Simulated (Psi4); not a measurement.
# revPBE/cc-pVDZ run of BBr2F (dibromofluoroborane)

Aim: the vertical singlet–triplet gap of BBr2F (dibromofluoroborane) at revPBE/cc-pVDZ, from 2 runs. 

The results are computed with Psi4 1.11.

1 further run of the same task is left out (it didn't finish).

### 1 The molecule

BBr2F: 4 atoms, total charge 0, spin state singlet. As SMILES, `FB(Br)Br`. The shape is that of a PBE0-D4/def2-TZVP optimisation.

Bond lengths: F1–B2 1.307 Å, B2–Br3 1.901 Å, B2–Br4 1.901 Å. Angles: F1–B2–Br3 119.1°, F1–B2–Br4 119.1°, Br3–B2–Br4 121.7°.

### 2 Energy and forces at revPBE/cc-pVDZ

File bbr2f.xyz:

```xyz
4
BBr2F
F      1.316550     0.465960     0.364370
B      0.123960     0.043770     0.034160
Br    -0.483040    -1.629420     0.701450
Br    -0.957470     1.119690    -1.099980
```

File job.py:

```python
import psi4

psi4.set_memory(2200000000)
psi4.set_num_threads(1)
psi4.core.set_output_file('output.dat', False)

with open('bbr2f.xyz') as f:
    atoms = ''.join(f.readlines()[2:])
m = psi4.geometry('0 1\n' + atoms + 'symmetry c1\nno_reorient\nno_com')

options = {'basis': 'cc-pVDZ', 'reference': 'rks', 'puream': True, 'e_convergence': 1e-09, 'd_convergence': 1e-08, 'scf_type': 'pk', 'dft_radial_points': 99, 'dft_spherical_points': 590}
psi4.set_options(options)

energy_value, wavefunction = psi4.gradient('revpbe', molecule=m, return_wfn=True)
psi4.oeprop(wavefunction, 'DIPOLE', 'WIBERG_LOWDIN_INDICES', 'MAYER_INDICES', title='REVPBE')
print('gradient / Eh bohr^-1')
print(energy_value.np.round(6))
print(f'energy = {wavefunction.energy():.10f} Eh')
```

Run with:

```console
$ python job.py
```

output.dat:

```text
[...]
  Running in c1 symmetry.
[...]
  Nuclear repulsion =  430.663016420337158
[...]
  Multiplicity = 1
[...]
  Nalpha       = 42
  Nbeta        = 42
[...]
    Number of basis functions: 82
[...]
   @RKS iter   1: -5272.31540615889480   -2.42218e+00   1.08970e-02 ADIIS/DIIS
[...]
   @RKS iter  11: -5272.59783387643711   -9.09495e-13   2.35598e-09 DIIS
[...]
    Orbital Energies [Eh]
    ---------------------
    Doubly Occupied:
       1A   -481.072150     2A   -481.072148     3A    -61.858998
       4A    -61.858996     5A    -55.764443     6A    -55.764441
       7A    -55.762385     8A    -55.762383     9A    -55.761592
      10A    -55.761590    11A    -24.329729    12A     -8.444972
      13A     -8.444942    14A     -6.666992    15A     -6.317495
      16A     -6.317492    17A     -6.309766    18A     -6.309763
      19A     -6.307178    20A     -6.307176    21A     -2.514570
      22A     -2.514565    23A     -2.512763    24A     -2.512760
      25A     -2.510912    26A     -2.510896    27A     -2.505115
      28A     -2.505113    29A     -2.504990    30A     -2.504987
      31A     -1.155253    32A     -0.749436    33A     -0.724558
      34A     -0.519793    35A     -0.440599    36A     -0.432884
[...]
  @RKS Final Energy: -5272.59783387643711
   => Energetics <=
    Nuclear Repulsion Energy =            430.6630164203371578
    One-Electron Energy =               -8194.1389060360506846
    Two-Electron Energy =                2687.5492837058800433
    DFT Exchange-Correlation Energy =    -196.6712279666035954
    Empirical Dispersion Energy =           0.0000000000000000
    VV10 Nonlocal Energy =                  0.0000000000000000
    Total Energy =                      -5272.5978338764371074
[...]
  -Total Gradient:
     Atom            X                  Y                   Z
    ------   -----------------  -----------------  -----------------
       1       -0.027114846929    -0.009591197544    -0.007495042223
       2        0.017871099706     0.006304143598     0.004924818973
       3        0.003327666370     0.009187042925    -0.003654229314
       4        0.005926855818    -0.005896080454     0.006227584823
[...]
 Multipole Moments:
 ------------------------------------------------------------------------------------
     Multipole            Electronic (a.u.)      Nuclear  (a.u.)        Total (a.u.)
 ------------------------------------------------------------------------------------
 L = 1.  Multiply by 2.5417464519 to convert [e a0] to [Debye]
 Dipole X            :         71.6657027          -71.7134057           -0.0477030
 Dipole Y            :         25.3583827          -25.3753558           -0.0169731
 Dipole Z            :         19.8258658          -19.8391386           -0.0132728
 Magnitude           :                                                    0.0523433
[...]
```

Standard output:

```text
gradient / Eh bohr^-1
[[-0.027115 -0.009591 -0.007495]
 [ 0.017871  0.006304  0.004925]
 [ 0.003328  0.009187 -0.003654]
 [ 0.005927 -0.005896  0.006228]]
energy = -5272.5978338764 Eh
```

Run time: 2.1 min. Hardware: 1 thread of AMD EPYC 7R43 (Zen 3), shared host; peak memory 0.93 GiB.

### 3 The triplet: the energy at U-revPBE/cc-pVDZ

File calc.in:

```
memory 2.2 GB

molecule system {
  0 3
  F
  B 1 1.307499
  Br 2 1.900866 1 119.13251
  Br 2 1.900886 1 119.13227 3 179.97485
  symmetry c1
}

set {
  basis cc-pVDZ
  reference uks
  puream true
  e_convergence 1e-09
  d_convergence 1e-08
  scf_type pk
  dft_radial_points 99
  dft_spherical_points 590
  maxiter 100
}

result, w = energy("revpbe", return_wfn=True)
oeprop(w, "LOWDIN_CHARGES", "MAYER_INDICES", "DIPOLE")
```

Run with:

```console
$ psi4 calc.in calc.out -n 1
```

calc.out:

```text
[...]
  Running in c1 symmetry.
[...]
  Nuclear repulsion =  430.662989381578996
[...]
  Multiplicity = 3
[...]
  Nalpha       = 43
  Nbeta        = 41
[...]
    Number of basis functions: 82
[...]
   @UKS iter   1: -5272.11885368087769   -2.22563e+00   1.06411e-02 DIIS/ADIIS
[...]
   @UKS iter  15: -5272.39820973399674    9.09495e-13   1.15978e-09 DIIS
[...]
   @S^2 Observed:                2.003746991E+00
[...]
    Orbital Energies [Eh]
    ---------------------
    Alpha Occupied:
       1A   -481.104882     2A   -481.104881     3A    -61.890501
       4A    -61.890501     5A    -55.796591     6A    -55.796591
       7A    -55.794800     8A    -55.794800     9A    -55.792611
      10A    -55.792611    11A    -24.274974    12A     -8.476332
      13A     -8.476302    14A     -6.570349    15A     -6.348337
      16A     -6.348333    17A     -6.344393    18A     -6.344391
      19A     -6.336033    20A     -6.336032    21A     -2.546741
      22A     -2.546740    23A     -2.546346    24A     -2.546331
      25A     -2.540105    26A     -2.540103    27A     -2.537057
      28A     -2.537057    29A     -2.535898    30A     -2.535894
      31A     -1.104502    32A     -0.770628    33A     -0.749740
      34A     -0.481642    35A     -0.419704    36A     -0.417631
[...]
  @UKS Final Energy: -5272.39820973399674
   => Energetics <=
    Nuclear Repulsion Energy =            430.6629893815789956
    One-Electron Energy =               -8192.7672336523719423
    Two-Electron Energy =                2686.3815081562843261
    DFT Exchange-Correlation Energy =    -196.6754736194882298
    Empirical Dispersion Energy =           0.0000000000000000
    VV10 Nonlocal Energy =                  0.0000000000000000
    Total Energy =                      -5272.3982097339967368
[...]
 Multipole Moments:
 ------------------------------------------------------------------------------------
     Multipole            Electronic (a.u.)      Nuclear  (a.u.)        Total (a.u.)
 ------------------------------------------------------------------------------------
 L = 1.  Multiply by 2.5417464519 to convert [e a0] to [Debye]
 Dipole X            :          0.0009353           -0.0004002            0.0005351
 Dipole Y            :          0.0000115           -0.0000116           -0.0000002
 Dipole Z            :          2.8844007           -2.2624454            0.6219554
 Magnitude           :                                                    0.6219556
[...]
```

Run time: 39 s. Hardware: 1 thread of AMD EPYC 7R43 (Zen 3), shared host; peak memory 0.94 GiB.

### 4 Outcome

At revPBE/cc-pVDZ:

```
                                        quantity           value
                           singlet: total energy  -5272.59783 Eh
                          singlet: dipole moment          0.13 D
                            singlet: HOMO energy        -7.09 eV
                            singlet: LUMO energy        -1.94 eV
                          singlet: HOMO–LUMO gap         5.16 eV
               singlet: largest force on an atom      1.528 eV/Å
                           triplet: total energy  -5272.39821 Eh
                          triplet: dipole moment          1.58 D
     triplet: HOMO energy (highest over α and β)        -1.65 eV
                                   triplet: ⟨S²⟩           2.004
vertical energy of the triplet above the singlet        5.432 eV
```

What this shows: At this shape the triplet lies 5.43 eV (524 kJ/mol) above the singlet. The largest force (singlet) is 1.53 eV/Å: the shape isn't a stationary point for this species at this level.
